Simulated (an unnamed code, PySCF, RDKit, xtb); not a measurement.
# AlSiH3Cl2O4: ranking a sample of isomers

A sample of isomers of AlSiH3Cl2O4 is drawn. Aim: find which of them has the lowest free energy at 298.15 K, then its properties. The sample is small against all isomers, and the most stable one of this formula need not be in it.

Plan: many cheap relaxations first (GFN2-xTB), then density-functional screening, relaxation at PBE0-D4/def2-SVP, vibrations (at GFN2-xTB) and a final energy. The numbers are computed, not measured.

## 1. Possible bonding patterns

Isomers were drawn by moving bonds and hydrogen atoms under normal valences; this is a sample, not all of them. O–O, O–halogen and N–halogen bonds and N–N–N chains are not drawn. That gives 3 candidates.

```
label                          SMILES     spin
 c212    O[Si](O)(O)[O][Al]([Cl])[Cl]  singlet
 c538  [OH][Al]([OH])[O][Si](O)(Cl)Cl  singlet
 c963   [OH][Al]([Cl])[O][Si](O)(O)Cl  singlet
```

Candidates are built by distance geometry, with a force field where one applies, in up to four conformers (letters a to d).

## 2. Cheap relaxation of all starts

All 12 starts are relaxed the same way. One of them, c538a (drawn by moving bonds, embedded by distance geometry and UFF), in full:

The input, start.xyz:

```xyz
11
c538a
Al     1.688110    -0.792218     0.647489
Cl    -1.730871    -1.989588     1.040999
Cl    -2.443275     0.190721    -1.537104
O      1.729154    -1.310042     2.371798
O      3.020301    -1.319522    -0.513794
O      0.330789     0.167794    -0.034240
O     -0.260243    -2.012017    -1.717424
Si    -0.918633    -0.913827    -0.538929
H      1.255357    -2.151549     2.426508
H      2.791496    -2.230954    -0.834504
H      0.092663    -1.456760    -2.472828
```

The run is started by

```sh
$ xtb start.xyz --gfn 2 --opt
```

The program printed (excerpt; [...] marks lines left out):

```text
* xtb version 6.7.1
[...]
          :  # basis functions                  59          :
[...]
          :  # electrons                        48          :
[...]
          :  Hamiltonian                  GFN2-xTB          :
[...]
          :  net charge                          0          :
          :  unpaired electrons                  0          :
[...]
   *** convergence criteria satisfied after 16 iterations ***
[...]
   *** GEOMETRY OPTIMIZATION CONVERGED AFTER 37 ITERATIONS ***
[...]
   *** convergence criteria satisfied after 3 iterations ***
[...]
         ::                     SUMMARY                     ::
         :::::::::::::::::::::::::::::::::::::::::::::::::::::
         :: total energy             -30.062583984940 Eh    ::
         :: gradient norm              0.000569360127 Eh/a0 ::
         :: HOMO-LUMO gap              4.345292074033 eV    ::
         ::.................................................::
         :: SCC energy               -30.210183622920 Eh    ::
         :: -> isotropic ES            0.163421379425 Eh    ::
         :: -> anisotropic ES         -0.002319279425 Eh    ::
         :: -> anisotropic XC         -0.007721807894 Eh    ::
         :: -> dispersion             -0.009547854937 Eh    ::
         :: repulsion energy           0.147599637980 Eh    ::
         :: add. restraining           0.000000000000 Eh    ::
         :: total charge              -0.000000000000 e     ::
         :::::::::::::::::::::::::::::::::::::::::::::::::::::
[...]
        24        2.0000           -0.4303193             -11.7096 (HOMO)
        25                         -0.2706327              -7.3643 (LUMO)
[...]
          | TOTAL ENERGY              -30.062583984940 Eh   |
          | GRADIENT NORM               0.000569360127 Eh/α |
          | HOMO-LUMO GAP               4.345292074033 eV   |
           -------------------------------------------------
[...]
```

## 3. Distinct minima at GFN2-xTB

12 of the 12 relaxations converged; 4 ended on a minimum already found. 8 distinct structures remain:

```
label  start                    SMILES after     spin  energy (kcal/mol)
c212b  drawn    O[Si](O)(O)[O][Al]([Cl])[Cl]  singlet                0.0
c963c  drawn   [OH][Al]([Cl])[O][Si](O)(O)Cl  singlet               10.0
c963b  drawn   [OH][Al]([Cl])[O][Si](O)(O)Cl  singlet               10.0
c963a  drawn   [OH][Al]([Cl])[O][Si](O)(O)Cl  singlet               10.0
c963d  drawn   [OH][Al]([Cl])[O][Si](O)(O)Cl  singlet               10.3
c538a  drawn  [OH][Al]([OH])[O][Si](O)(Cl)Cl  singlet               22.8
c538b  drawn  [OH][Al]([OH])[O][Si](O)(Cl)Cl  singlet               23.8
c538d  drawn  [OH][Al]([OH])[O][Si](O)(Cl)Cl  singlet               24.0
```

## 4. Second filter: single points

A choice of the minima (the low ones first, few conformers of a pattern, up to a cap) and the lowest that fell apart get a single point at r2SCAN-D4/def2-SVP on the tight-binding geometry, and one at HF/STO-3G for comparison. The lowest singlets are also tried as triplets at the same geometry (label ending in t). Within 30 kcal/mol but not screened, among others: c963a, c963d, c538d. The first, c212b:

The input, input.yaml:

```yaml
crystal:
  periodic: [false, false, false]
  atoms:
    - {symbol: Al, position_ang: [-0.854566, 1.335556, 1.066310]}
    - {symbol: Cl, position_ang: [-0.823304, 2.615883, 2.634836]}
    - {symbol: Cl, position_ang: [-2.053527, -0.284790, 0.874546]}
    - {symbol: O, position_ang: [1.305855, 0.711584, -2.417719]}
    - {symbol: O, position_ang: [0.809004, 3.288112, -2.173046]}
    - {symbol: O, position_ang: [2.736843, 2.174243, -0.746979]}
    - {symbol: O, position_ang: [0.202046, 1.642897, -0.178439]}
    - {symbol: Si, position_ang: [1.270236, 1.955078, -1.386980]}
    - {symbol: H, position_ang: [1.663250, -0.124088, -2.130720]}
    - {symbol: H, position_ang: [0.065780, 3.243768, -2.767731]}
    - {symbol: H, position_ang: [2.904118, 2.954282, -0.225466]}
basis:
  gaussian:
    orbitals: def2-SVP
hamiltonian:
  xc: r2scan
  dispersion: d4
scf:
  lower_state_search: off
output: {orbitals: {seedname: orbitals}}
```

The run is started by

```sh
$ dft run input.yaml --threads 2 --pin off --max-ram 6090MiB --events-out events.jsonl --progress --plain --runs-dir runs
```

The program printed (excerpt; [...] marks lines left out):

```text
Warning: RAYON_NUM_THREADS=2 ignored (pool sized by the plan → 2); use --threads N
Functional definition: r2SCAN
  name "r2SCAN"
[...]
1525 factors; their error is unknown
[...]
mean field -47741.92429463 eV, -1754.4833571892 hartree, gradient 8.7e-6 eV, S^2 0.000000; 0 other end points of the search recorded, 0 dependent functions left out
reference -47741.92430668 eV, -1754.4833576319 hartree; 48, 48 occupied and 95, 95 virtual orbitals, 1525 factors
Total energy: -47742.01627278 eV, -1754.4867373237 hartree
Checks for a lower state left out: stability, starts, cluster_reference, orbital_swaps, neighbouring_geometries, increment
```

Wall time 1.9 s (2 threads of Intel Xeon 6975P-C (Granite Rapids), shared host); peak memory 0.21 GiB.

Relative energies in kcal/mol, each column from its lowest structure that stays in one piece:

```
 label                          SMILES     spin  GFN2-xTB  HF/STO-3G  r2SCAN-D4/def2-SVP
 c212b    O[Si](O)(O)[O][Al]([Cl])[Cl]  singlet       0.0        0.0                 0.0
 c963b   [OH][Al]([Cl])[O][Si](O)(O)Cl  singlet      10.0       19.8                 6.4
 c963c   [OH][Al]([Cl])[O][Si](O)(O)Cl  singlet      10.0       19.8                 6.4
 c538a  [OH][Al]([OH])[O][Si](O)(Cl)Cl  singlet      22.8       40.1                15.3
 c538b  [OH][Al]([OH])[O][Si](O)(Cl)Cl  singlet      23.8       40.6                15.4
c212bt    O[Si](O)(O)[O][Al]([Cl])[Cl]  triplet         –          –               146.9
c963bt   [OH][Al]([Cl])[O][Si](O)(O)Cl  triplet         –          –               156.5
```

(Continued in part 2 of 4.)
